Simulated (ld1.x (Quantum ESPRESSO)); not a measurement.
**C: generating and testing an ultrasoft potential**

Aim: build the potential from the settings below, then test how well it stands in for the atom: other configurations, scattering, ghost states and the plane-wave cutoff that it needs.

Program: ld1.x (Quantum ESPRESSO) 7.5. Reference atom: PBE, scalar-relativistic, spherical and spin-unpolarised. All values are calculated.

## Step 1: Starting point

Typed settings, in words:

```json
{"element": "carbon (C, Z = 6)", "type": "ultrasoft", "frozen core": "[He]", "valence charge": "4", "reference configuration": "2s2 2p2", "partial waves": "2s (bound): rcut 1.05, rcutus 1.30 bohr; 2s channel at 1.8 Ry: rcut 1.05, rcutus 1.30 bohr; 2p (bound): rcut 1.65, rcutus 1.90 bohr; 2p channel at 4.5 Ry: rcut 1.65, rcutus 1.90 bohr; 3d channel at -0.15 Ry: rcut 1.05, rcutus 1.45 bohr", "local potential": "all-electron potential smoothed inside 1.20 bohr (lloc = -1)", "core correction": "not asked for", "augmentation charge": "built from norm-conserving waves at rcut, not smoothed further"}
```

The outer shells as boxes (Hund's rule for the drawing; the calculation is spin-unpolarised):

```
[He] core
2s [↑↓]
2p [↑ ][↑ ][  ]
```

The nodes and maxima of the atom's own shells, from an earlier all-electron run, set the scale for the radii.

All-electron outer shells of the reference configuration (PBE, scalar-relativistic, ld1.x):

```tsv
shell	level (eV)	outermost node (bohr)	outermost maximum (bohr)
1s	-273.38	–	0.17
2s	-13.75	0.38	1.22
2p	-5.29	–	1.20
```

## Step 2: Generation

File C.in:

```
 &input
   title='C', zed=6., rel=1, dft='PBE', iswitch=3,
   config='[He] 2s2 2p2 3d-2',
   nld=3, rlderiv=2.05, eminld=-3.0, emaxld=5.0, deld=0.02
 /
 &inputp
   pseudotype=3, tm=.true., lloc=-1, rcloc=1.20,
   nlcc=.false.,
   file_pseudopw='C.UPF', file_wfcaegen='ae.wfc', file_wfcncgen='nc.wfc', file_beta='beta', file_chi='chi', file_wfcusgen='us.wfc'
 /
5
2S  1  0   2.00   0.00  1.05  1.30  0.0
2S  1  0   0.00   1.80  1.05  1.30  0.0
2P  2  1   2.00   0.00  1.65  1.90  0.0
2P  2  1   0.00   4.50  1.65  1.90  0.0
3D  3  2  -2.00  -0.15  1.05  1.45  0.0
 &test
   configts(1)='2s2 2p2'
 /
```

Command:

```sh
$ ld1.x < C.in > C.out
```

The output, C.out (without the banner and most projector matrices):

```text
     Program LD1 v.7.5

     !!!!!!!!!!!!!!!!!!! WARNING !!!!!!!!!!!!!!!!!!!!!!!
     Message from routine ld1_readin:
     US requires at least two energies per channel 3D
     !!!!!!!!!!!!!!!!!!!!!!!!!!!!!!!!!!!!!!!!!!!!!!!!!!!
     --------------------------- All-electron run ----------------------------

     C
     scalar relativistic calculation

     atomic number is  6.00
     dft =PBE   lsd =0 sic =0 latt =0  beta=0.20 tr2=1.0E-14
     Exchange-correlation= PBE
                           (   1   4   3   4   0   0   0)
     mesh =1073 r(mesh) = 100.30751 a.u. xmin = -7.00 dx = 0.01250
     1 Ry =  13.60569312 eV, c = 137.03599908

     n l     nl                  e(Ry)          e(Ha)          e(eV)
     1 0     1S 1( 2.00)       -20.0931       -10.0465      -273.3801
     2 0     2S 1( 2.00)        -1.0107        -0.5053       -13.7509
     2 1     2P 1( 2.00)        -0.3885        -0.1942        -5.2856

     final scf error:  9.9E-15 reached in  29 iterations

     Etot =     -75.529950 Ry,     -37.764975 Ha,   -1027.637314 eV

     Ekin =      75.328024 Ry,      37.664012 Ha,    1024.889976 eV
     Encl =    -176.093472 Ry,     -88.046736 Ha,   -2395.873743 eV
     Eh   =      35.391585 Ry,      17.695793 Ha,     481.527051 eV
     Exc  =     -10.156087 Ry,      -5.078043 Ha,    -138.180598 eV

     normalization and overlap integrals

     s(1S/1S) =  1.000000  <r> =   0.2706  <r2> =    0.0993  r(max) =   0.1730
     s(2S/2S) =  1.000000  <r> =   1.5715  <r2> =    2.9912  r(max) =   1.2162
     s(2P/2P) =  1.000000  <r> =   1.7999  <r2> =    4.2589  r(max) =   1.2011

     ------------------------ End of All-electron run ------------------------

     --------------------- Generating US pseudopotential ---------------------

      Generating local potential from pseudized AE potential:
      Matching radius rcloc =   1.2000

      Local pseudo, rcloc= 1.201 Estimated cut-off energy=    16.61 Ry

      Wfc   2S  rcut= 1.060  Using Troullier-Martins method
      Wfc-us  2S rcutus= 1.295  Estimated cut-off energy=    26.89 Ry

      Wfc   2S  rcut= 1.060  Using Troullier-Martins method
      Wfc-us  2S rcutus= 1.295  Estimated cut-off energy=    33.92 Ry

      Wfc   2P  rcut= 1.662  Using Troullier-Martins method
      Wfc-us  2P rcutus= 1.884  Estimated cut-off energy=    21.91 Ry

      Wfc   2P  rcut= 1.662  Using Troullier-Martins method
      Wfc-us  2P rcutus= 1.884  Estimated cut-off energy=    20.75 Ry

      Wfc   3D  rcut= 1.060  Using Troullier-Martins method
      Wfc-us  3D rcutus= 1.467  Estimated cut-off energy=    47.09 Ry

     ------------------- End of pseudopotential generation -------------------

     [... the all-electron block is printed once more ...]


     Computing logarithmic derivative in   2.04319
     Computing logarithmic derivative in   2.04319
     Computing the partial wave expansion
     R is outside the sphere for l=    0 j= 0.00
     R is outside the sphere for l=    0 j= 0.00
     R is outside the sphere for l=    1 j= 0.00
     R is outside the sphere for l=    1 j= 0.00
     R is outside the sphere for l=    2 j= 0.00

     ---------------------- Testing the pseudopotential ----------------------

     C
     scalar relativistic calculation

     atomic number is  6.00   valence charge is  4.00
     dft =PBE   lsd =0 sic =0 latt =0  beta=0.20 tr2=1.0E-14
     mesh =1073 r(mesh) = 100.30751 xmin = -7.00 dx = 0.01250

     n l     nl             e AE (Ry)        e PS (Ry)    De AE-PS (Ry)
     1 0     2S   1( 2.00)       -1.01067       -1.01068        0.00001
     2 1     2P   1( 2.00)       -0.38849       -0.38849        0.00000

     eps = 3.9E-15  iter =  4

     Etot =     -75.529950 Ry,     -37.764975 Ha,   -1027.637314 eV
     Etotps =   -10.709862 Ry,      -5.354931 Ha,    -145.715096 eV

     Ekin =       4.894794 Ry,       2.447397 Ha,      66.597064 eV
     Encl =     -23.446313 Ry,     -11.723156 Ha,    -319.003333 eV
     Ehrt =       8.733755 Ry,       4.366877 Ha,     118.828785 eV
     Ecxc =      -2.825301 Ry,      -1.412651 Ha,     -38.440182 eV
     Epseu=       1.933203 Ry,       0.966602 Ha,      26.302570 eV

     ---------------------- End of pseudopotential test ----------------------
```

It took 1.8 s on 1 thread of Intel Xeon 6975P-C, shared host. (Generation and the later configuration tests together.)

Partial waves on a coarse radial grid (AE all-electron, PS pseudo):

```tsv
r (bohr)	2s AE	2s PS	2p AE	2p PS
0.095	-0.3256	0.1092	0.0433	0.0102
0.190	-0.3225	0.2162	0.1341	0.0400
0.285	-0.1808	0.3185	0.2381	0.0874
0.380	0.0068	0.4143	0.3388	0.1493
0.475	0.1953	0.5019	0.4287	0.2216
0.570	0.3639	0.5799	0.5048	0.2999
0.665	0.5050	0.6475	0.5675	0.3794
0.760	0.6175	0.7041	0.6176	0.4556
0.855	0.7020	0.7494	0.6556	0.5246
0.950	0.7611	0.7834	0.6824	0.5834
1.045	0.7982	0.8065	0.6991	0.6298
1.140	0.8168	0.8188	0.7074	0.6631
1.235	0.8204	0.8205	0.7085	0.6833
1.330	0.8121	0.8121	0.7037	0.6916
1.425	0.7945	0.7945	0.6942	0.6898
1.520	0.7700	0.7700	0.6809	0.6802
1.615	0.7405	0.7405	0.6647	0.6651
1.710	0.7075	0.7075	0.6462	0.6465
1.805	0.6723	0.6723	0.6261	0.6262
1.900	0.6359	0.6359	0.6049	0.6049
1.995	0.5992	0.5992	0.5829	0.5829
2.090	0.5626	0.5626	0.5605	0.5605
2.185	0.5267	0.5267	0.5379	0.5379
2.280	0.4918	0.4918	0.5154	0.5154
2.375	0.4582	0.4582	0.4931	0.4931
2.470	0.4261	0.4261	0.4713	0.4713
```

## Step 3: Configuration tests

File C.test.in:

```
 &input
   title='C', zed=6., rel=1, dft='PBE', iswitch=2,
   config='[He] 2s2 2p2 3d-2'
 /
 &test
   file_pseudo='C.UPF', nconf=8,
   configts(1)='2s2 2p2',
   configts(2)='2s2 2p1',
   configts(3)='2s2 2p0',
   configts(4)='2s1 2p0',
   configts(5)='2s0 2p4',
   configts(6)='2s2 2p1.5',
   configts(7)='2s1 2p3',
   configts(8)='2s1 2p2'
 /
```

Command:

```sh
$ ld1.x < C.test.in > C.test.out
```

C.test.out, the pseudopotential blocks:

```text
     ---------------------- Testing the pseudopotential ----------------------

     C
     scalar relativistic calculation

     atomic number is  6.00   valence charge is  4.00
     dft =PBE   lsd =0 sic =0 latt =0  beta=0.20 tr2=1.0E-14
     mesh =1073 r(mesh) = 100.30751 xmin = -7.00 dx = 0.01250

     n l     nl             e AE (Ry)        e PS (Ry)    De AE-PS (Ry)
     1 0     2S   1( 2.00)       -1.01067       -1.01068        0.00001
     2 1     2P   1( 2.00)       -0.38849       -0.38849        0.00000

     eps = 3.9E-15  iter =  4

     Etot =     -75.529949 Ry,     -37.764975 Ha,   -1027.637311 eV
     Etotps =   -10.709862 Ry,      -5.354931 Ha,    -145.715096 eV

     Ekin =       4.894794 Ry,       2.447397 Ha,      66.597064 eV
     Encl =     -23.446313 Ry,     -11.723156 Ha,    -319.003333 eV
     Ehrt =       8.733755 Ry,       4.366877 Ha,     118.828785 eV
     Ecxc =      -2.825301 Ry,      -1.412651 Ha,     -38.440182 eV
     Epseu=       1.933203 Ry,       0.966602 Ha,      26.302570 eV

     ---------------------- End of pseudopotential test ----------------------

     ---------------------- Testing the pseudopotential ----------------------

     C
     scalar relativistic calculation

     atomic number is  6.00   valence charge is  4.00
     dft =PBE   lsd =0 sic =0 latt =0  beta=0.20 tr2=1.0E-14
     mesh =1073 r(mesh) = 100.30751 xmin = -7.00 dx = 0.01250

     n l     nl             e AE (Ry)        e PS (Ry)    De AE-PS (Ry)
     1 0     2S   1( 2.00)       -1.89321       -1.89574        0.00253
     2 1     2P   1( 1.00)       -1.24984       -1.24801       -0.00183

     eps = 8.3E-15  iter = 24

     Etot =     -74.731642 Ry,     -37.365821 Ha,   -1016.775790 eV
     Etotps =    -9.911479 Ry,      -4.955740 Ha,    -134.852548 eV
     dEtot_ae =       0.798307 Ry
     dEtot_ps =       0.798383 Ry,   Delta E=      -0.000075 Ry

     Ekin =       3.984073 Ry,       1.992037 Ha,      54.206081 eV
     Encl =     -19.030714 Ry,      -9.515357 Ha,    -258.926051 eV
     Ehrt =       5.500244 Ry,       2.750122 Ha,      74.834638 eV
     Ecxc =      -2.173645 Ry,      -1.086823 Ha,     -29.573952 eV
     Epseu=       1.808562 Ry,       0.904281 Ha,      24.606736 eV

     ---------------------- End of pseudopotential test ----------------------

     ---------------------- Testing the pseudopotential ----------------------

     C
     scalar relativistic calculation

     atomic number is  6.00   valence charge is  4.00
     dft =PBE   lsd =0 sic =0 latt =0  beta=0.20 tr2=1.0E-14
     mesh =1073 r(mesh) = 100.30751 xmin = -7.00 dx = 0.01250

     n l     nl             e AE (Ry)        e PS (Ry)    De AE-PS (Ry)
     1 0     2S   1( 2.00)       -2.96779       -2.95678       -0.01101  !
     2 1     2P   1( 0.00)       -2.33472       -2.30137       -0.03335  !

     eps = 1.5E-15  iter = 21

     Etot =     -72.956190 Ry,     -36.478095 Ha,    -992.619534 eV
     Etotps =    -8.149387 Ry,      -4.074693 Ha,    -110.878053 eV
     dEtot_ae =       2.573759 Ry
     dEtot_ps =       2.560475 Ry,   Delta E=       0.013284 Ry

     Ekin =       2.547864 Ry,       1.273932 Ha,      34.665457 eV
     Encl =     -13.343660 Ry,      -6.671830 Ha,    -181.549746 eV
     Ehrt =       2.633937 Ry,       1.316968 Ha,      35.836533 eV
     Ecxc =      -1.391518 Ry,      -0.695759 Ha,     -18.932573 eV
     Epseu=       1.403991 Ry,       0.701996 Ha,      19.102275 eV

     ---------------------- End of pseudopotential test ----------------------

     ---------------------- Testing the pseudopotential ----------------------

     C
     scalar relativistic calculation

     atomic number is  6.00   valence charge is  4.00
     dft =PBE   lsd =0 sic =0 latt =0  beta=0.20 tr2=1.0E-14
     mesh =1073 r(mesh) = 100.30751 xmin = -7.00 dx = 0.01250

     n l     nl             e AE (Ry)        e PS (Ry)    De AE-PS (Ry)
     1 0     2S   1( 1.00)       -4.12371       -4.09868       -0.02503  !
     2 1     2P   1( 0.00)       -3.53554       -3.45158       -0.08396  !

     eps = 1.4E-15  iter = 14

     Etot =     -69.413985 Ry,     -34.706993 Ha,    -944.425382 eV
     Etotps =    -4.623906 Ry,      -2.311953 Ha,     -62.911449 eV
     dEtot_ae =       6.115964 Ry
     dEtot_ps =       6.085956 Ry,   Delta E=       0.030008 Ry

     Ekin =       1.461074 Ry,       0.730537 Ha,      19.878931 eV
     Encl =      -6.964818 Ry,      -3.482409 Ha,     -94.761170 eV
     Ehrt =       0.694812 Ry,       0.347406 Ha,       9.453404 eV
     Ecxc =      -0.602391 Ry,      -0.301196 Ha,      -8.195951 eV
     Epseu=       0.787416 Ry,       0.393708 Ha,      10.713338 eV

     ---------------------- End of pseudopotential test ----------------------

     ---------------------- Testing the pseudopotential ----------------------

     C
     scalar relativistic calculation

     atomic number is  6.00   valence charge is  4.00
     dft =PBE   lsd =0 sic =0 latt =0  beta=0.20 tr2=1.0E-14
     mesh =1073 r(mesh) = 100.30751 xmin = -7.00 dx = 0.01250

     n l     nl             e AE (Ry)        e PS (Ry)    De AE-PS (Ry)
     1 0     2S   1( 0.00)       -1.07284       -1.07470        0.00186
     2 1     2P   1( 4.00)       -0.44775       -0.45023        0.00248

     eps = 1.1E-15  iter =  9

     Etot =     -74.282291 Ry,     -37.141146 Ha,   -1010.662061 eV
     Etotps =    -9.462952 Ry,      -4.731476 Ha,    -128.750019 eV
     dEtot_ae =       1.247658 Ry
     dEtot_ps =       1.246910 Ry,   Delta E=       0.000748 Ry

     Ekin =       6.223240 Ry,       3.111620 Ha,      84.671493 eV
     Encl =     -23.198509 Ry,     -11.599255 Ha,    -315.631795 eV
     Ehrt =       8.458938 Ry,       4.229469 Ha,     115.089719 eV
     Ecxc =      -2.739617 Ry,      -1.369808 Ha,     -37.274385 eV
     Epseu=       1.792996 Ry,       0.896498 Ha,      24.394950 eV

     ---------------------- End of pseudopotential test ----------------------

     ---------------------- Testing the pseudopotential ----------------------

     C
     scalar relativistic calculation

     atomic number is  6.00   valence charge is  4.00
     dft =PBE   lsd =0 sic =0 latt =0  beta=0.20 tr2=1.0E-14
     mesh =1073 r(mesh) = 100.30751 xmin = -7.00 dx = 0.01250

     n l     nl             e AE (Ry)        e PS (Ry)    De AE-PS (Ry)
     1 0     2S   1( 2.00)       -1.42412       -1.42593        0.00181
     2 1     2P   1( 1.50)       -0.78795       -0.78849        0.00054

     eps = 9.4E-15  iter = 18

     Etot =     -75.238653 Ry,     -37.619327 Ha,   -1023.674028 eV
     Etotps =   -10.418375 Ry,      -5.209187 Ha,    -141.749210 eV
     dEtot_ae =       0.291296 Ry
     dEtot_ps =       0.291487 Ry,   Delta E=      -0.000191 Ry

     Ekin =       4.514869 Ry,       2.257435 Ha,      61.427927 eV
     Encl =     -21.424088 Ry,     -10.712044 Ha,    -291.489573 eV
     Ehrt =       7.115923 Ry,       3.557962 Ha,      96.817071 eV
     Ecxc =      -2.523570 Ry,      -1.261785 Ha,     -34.334917 eV
     Epseu=       1.898491 Ry,       0.949245 Ha,      25.830282 eV

     ---------------------- End of pseudopotential test ----------------------

     ---------------------- Testing the pseudopotential ----------------------

     C
     scalar relativistic calculation

     atomic number is  6.00   valence charge is  4.00
     dft =PBE   lsd =0 sic =0 latt =0  beta=0.20 tr2=1.0E-14
     mesh =1073 r(mesh) = 100.30751 xmin = -7.00 dx = 0.01250

     n l     nl             e AE (Ry)        e PS (Ry)    De AE-PS (Ry)
     1 0     2S   1( 1.00)       -1.04376       -1.04467        0.00091
     2 1     2P   1( 3.00)       -0.41985       -0.42116        0.00131

     eps = 3.9E-15  iter = 39

     Etot =     -74.906837 Ry,     -37.453419 Ha,   -1019.159439 eV
     Etotps =   -10.086999 Ry,      -5.043500 Ha,    -137.240613 eV
     dEtot_ae =       0.623112 Ry
     dEtot_ps =       0.622863 Ry,   Delta E=       0.000249 Ry

     Ekin =       5.555713 Ry,       2.777856 Ha,      75.589326 eV
     Encl =     -23.310322 Ry,     -11.655161 Ha,    -317.153094 eV
     Ehrt =       8.587283 Ry,       4.293641 Ha,     116.835936 eV
     Ecxc =      -2.778855 Ry,      -1.389428 Ha,     -37.808250 eV
     Epseu=       1.859183 Ry,       0.929591 Ha,      25.295469 eV

     ---------------------- End of pseudopotential test ----------------------

     ---------------------- Testing the pseudopotential ----------------------

     C
     scalar relativistic calculation

     atomic number is  6.00   valence charge is  4.00
     dft =PBE   lsd =0 sic =0 latt =0  beta=0.20 tr2=1.0E-14
     mesh =1073 r(mesh) = 100.30751 xmin = -7.00 dx = 0.01250

     n l     nl             e AE (Ry)        e PS (Ry)    De AE-PS (Ry)
     1 0     2S   1( 1.00)       -1.90007       -1.90900        0.00893  !
     2 1     2P   1( 2.00)       -1.25670       -1.26260        0.00591  !

     eps = 6.3E-15  iter = 25

     Etot =     -74.088243 Ry,     -37.044121 Ha,   -1008.021894 eV
     Etotps =    -9.264537 Ry,      -4.632269 Ha,    -126.050448 eV
     dEtot_ae =       1.441707 Ry
     dEtot_ps =       1.445325 Ry,   Delta E=      -0.003618 Ry

     Ekin =       4.709021 Ry,       2.354510 Ha,      64.069493 eV
     Encl =     -19.054072 Ry,      -9.527036 Ha,    -259.243851 eV
     Ehrt =       5.451513 Ry,       2.725757 Ha,      74.171616 eV
     Ecxc =      -2.151439 Ry,      -1.075720 Ha,     -29.271819 eV
     Epseu=       1.780439 Ry,       0.890220 Ha,      24.224113 eV

     ---------------------- End of pseudopotential test ----------------------
```

Energies count from the reference configuration 2s2 2p2; the error is all-electron less pseudo.

| valence configuration | charge | ΔE all-electron (eV) | error AE − PS (meV) |
| --- | --- | --- | --- |
| 2s2 2p1 | +1 | 10.862 | -1.0 |
| 2s2 2p0 | +2 | 35.018 | +181 |
| 2s1 2p0 | +3 | 83.212 | +408 |
| 2s0 2p4 | 0 | 16.975 | +10 |
| 2s2 2p1.5 | +0.5 | 3.963 | -2.6 |
| 2s1 2p3 | 0 | 8.478 | +3.4 |
| 2s1 2p2 | +1 | 19.615 | -49 |

## Step 4: Scattering by logarithmic derivatives

Taken from the files of the generation run. The phase is arctan(r·u′/u) with u = r·R, unwrapped, with energies in Ry. A pole is an energy at which the radial function vanishes at the test radius. The pseudo phase is shifted by a multiple of π to meet the all-electron one at the reference energy. Levels narrower than the energy grid can be missing from the poles. The last column is the largest difference on the grid between −1 and +1 Ry.

```tsv
channel	radius (bohr)	reference (Ry)	poles AE	poles PS	window around the reference with phases within 0.05 rad (Ry)	largest difference near zero (rad)
s	2.04	-1.01	0.04	0.04	the whole range	0.000
p	2.04	-0.39	0.60	0.68	below 1.4	0.028
d	2.04	-0.15	none	none	the whole range	0.000
```

Phases (rad) along the scan:

```tsv
E (Ry)	p AE	p PS	s AE	s PS
-3.00	1.256	1.260	1.185	1.185
-2.52	1.216	1.221	1.100	1.100
-2.04	1.154	1.161	0.923	0.923
-1.56	1.045	1.055	0.403	0.403
-1.08	0.788	0.802	-0.806	-0.806
-0.60	-0.093	-0.087	-1.344	-1.344
-0.12	-1.163	-1.159	-1.531	-1.531
0.36	-1.490	-1.474	-1.631	-1.631
0.84	-1.633	-1.605	-1.701	-1.701
1.32	-1.728	-1.683	-1.763	-1.763
1.80	-1.815	-1.743	-1.828	-1.828
2.28	-1.918	-1.798	-1.908	-1.908
2.76	-2.069	-1.855	-2.021	-2.021
3.24	-2.346	-1.922	-2.208	-2.207
3.72	-2.930	-2.007	-2.567	-2.564
4.20	-3.708	-2.126	-3.218	-3.212
4.68	-4.152	-2.306	-3.849	-3.844
```

## Step 5: Cutoff and ghost test in a Bessel basis

This step uses the generator's waves and projectors in a separate script. Basis: spherical Bessel functions vanishing at 20 bohr, q² up to the cutoff; potential fixed at the reference.

Even at 400 Ry an occupied level stays 410 mRy from its reference, so no cutoffs are read; the levels have long settled, so the basis size isn't the cause: the level found isn't the valence state, or the test fails for this file. The basis also finds a p level at -3.06 Ry, below the valence levels, which may be a ghost. The ghost test is not conclusive.

## Step 6: Outcome

| quantity | value |
| --- | --- |
| cutoffs | not determined |
| bound ghosts | not determined |
| largest test error (AE − PS) | +408 meV, for 2s1 2p0 |
| largest phase difference near zero energy, channels read | 0.028 rad |
| lowest eigenvalue of the overlap (Bessel basis) | 0.308 (d) |

What this shows: The worst unpolarised test, 2s1 2p0, is off by 408 meV on 83.2 eV; by total energies transferability rates as poor. That test lies far up in energy; among those under 40 eV, nearer to bonding, the largest error is 181 meV. Even at 400 Ry an occupied level stays 410 mRy from its reference, so no cutoffs are read; the levels have long settled, so the basis size isn't the cause: the level found isn't the valence state, or the test fails for this file. The basis also finds a p level at -3.06 Ry, below the valence levels, which may be a ghost. Ghosts could not be judged. Near zero energy the phases of the channels with partial waves agree within 0.028 rad. These are tests on the free atom; a crystal test is still owed.
